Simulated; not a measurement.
# Mo2Ru: what a guessed cell relaxes into

Where does this trial cell of Mo2Ru go when cell and atoms are let free?

Program: an electronic-structure code. Level of theory: DFT PBE, scalar-relativistic, plane waves, PAW. These are calculated values, not measurements.

### Step 1. Starting point

It takes space group P6_3/mmc (No. 194, hexagonal). The conventional cell has a = 2.892 Å, b = 2.892 Å, c = 13.626 Å, α = 90.00°, β = 90.00°, γ = 120.00°. Mo (site symmetry 3m) is surrounded by 9 Mo at 2.82 to 2.89 Å and 3 Ru at 2.82 Å. Ru (site symmetry -6m2) has 6 Mo at 2.82 Å and 6 Ru at 2.89 Å as nearest neighbours.

As a file:

```cif
data_structure
_symmetry_space_group_name_H-M 'P 1'
_symmetry_Int_Tables_number 1
_cell_length_a 2.8920
_cell_length_b 2.8920
_cell_length_c 13.6265
_cell_angle_alpha 90.000
_cell_angle_beta 90.000
_cell_angle_gamma 120.000
_cell_volume 98.70
loop_
_atom_site_label
_atom_site_type_symbol
_atom_site_fract_x
_atom_site_fract_y
_atom_site_fract_z
_atom_site_occupancy
Mo1 Mo 0.33333 0.66667 0.08333 1
Mo2 Mo 0.33333 0.66667 0.41667 1
Mo3 Mo 0.66667 0.33333 0.91667 1
Mo4 Mo 0.66667 0.33333 0.58333 1
Ru1 Ru 0.33333 0.66667 0.75000 1
Ru2 Ru 0.66667 0.33333 0.25000 1
```


### Step 2. A first look at the guess

Contents of input.yaml:

```yaml
crystal:
  lattice:
    - [2.89204611, 0.0, 0.0]
    - [-1.44602306, 2.5045854, 0.0]
    - [0.0, 0.0, 13.62648771]
  atoms:
    - { symbol: Mo, position: [0.33333333, 0.66666667, 0.08333333] }
    - { symbol: Mo, position: [0.33333333, 0.66666667, 0.41666667] }
    - { symbol: Mo, position: [0.66666667, 0.33333333, 0.91666667] }
    - { symbol: Mo, position: [0.66666667, 0.33333333, 0.58333333] }
    - { symbol: Ru, position: [0.33333333, 0.66666667, 0.75] }
    - { symbol: Ru, position: [0.66666667, 0.33333333, 0.25] }
basis:
  ecutwfc: 420
kpoints:
  mp_grid: { grid: [6, 6, 2] }
hamiltonian:
  xc: pbe
scf:
  occupations: { method: gaussian, width: 0.1 }
  lower_state_search: "off"
output:
  forces: true
  stress: true
  eigenvalues: true
```

Launch:

```console
> dft run input.yaml --threads 1 --pin off --max-ram 2560MiB --backend cpu --events-out ev --progress --plain --runs-dir out
```

Log (excerpt; [...] marks lines left out):

```text
[...]
SCF converged after 7 iterations
Free energy (F): -31579.474957 eV
[...]
E sigma→0 (E₀):  -31579.449189 eV
Entropy (-TS):   -0.051535 eV (-8.589 meV/atom)
Fermi energy:    19.131584 eV
[...]
--- Forces (eV/Å), atoms counted from 1 ---
  atom   1  Mo     0.00000000    -0.00000000     1.44648392
  atom   2  Mo     0.00000000    -0.00000000    -1.44648392
  atom   3  Mo    -0.00000000     0.00000000    -1.44648392
  atom   4  Mo     0.00000000     0.00000000     1.44648392
  atom   5  Ru     0.00000000     0.00000000     0.00000000
  atom   6  Ru    -0.00000000    -0.00000000     0.00000000
[...]
--- Stress (GPa, compression-positive) ---
      -19.013527      -0.000000       0.000000
       -0.000000     -19.013527       0.000000
        0.000000       0.000000     -11.599097
  P = ⅓ Tr σ = -16.5421 GPa (-165.421 kbar)
--- Band table (eV; the first three rows and the last of 14) ---
[...]
```

Run time: 4.3 s. Hardware: 1 thread of Arm Neoverse V1, shared host; peak memory 0.37 GiB.

From the probe: pressure -16.5 GPa, largest force 1.45 eV/Å, gap on this mesh none (metal). A guess like this is first relaxed loosely on the coarse mesh.

(Part 1 of 3 ends here.)
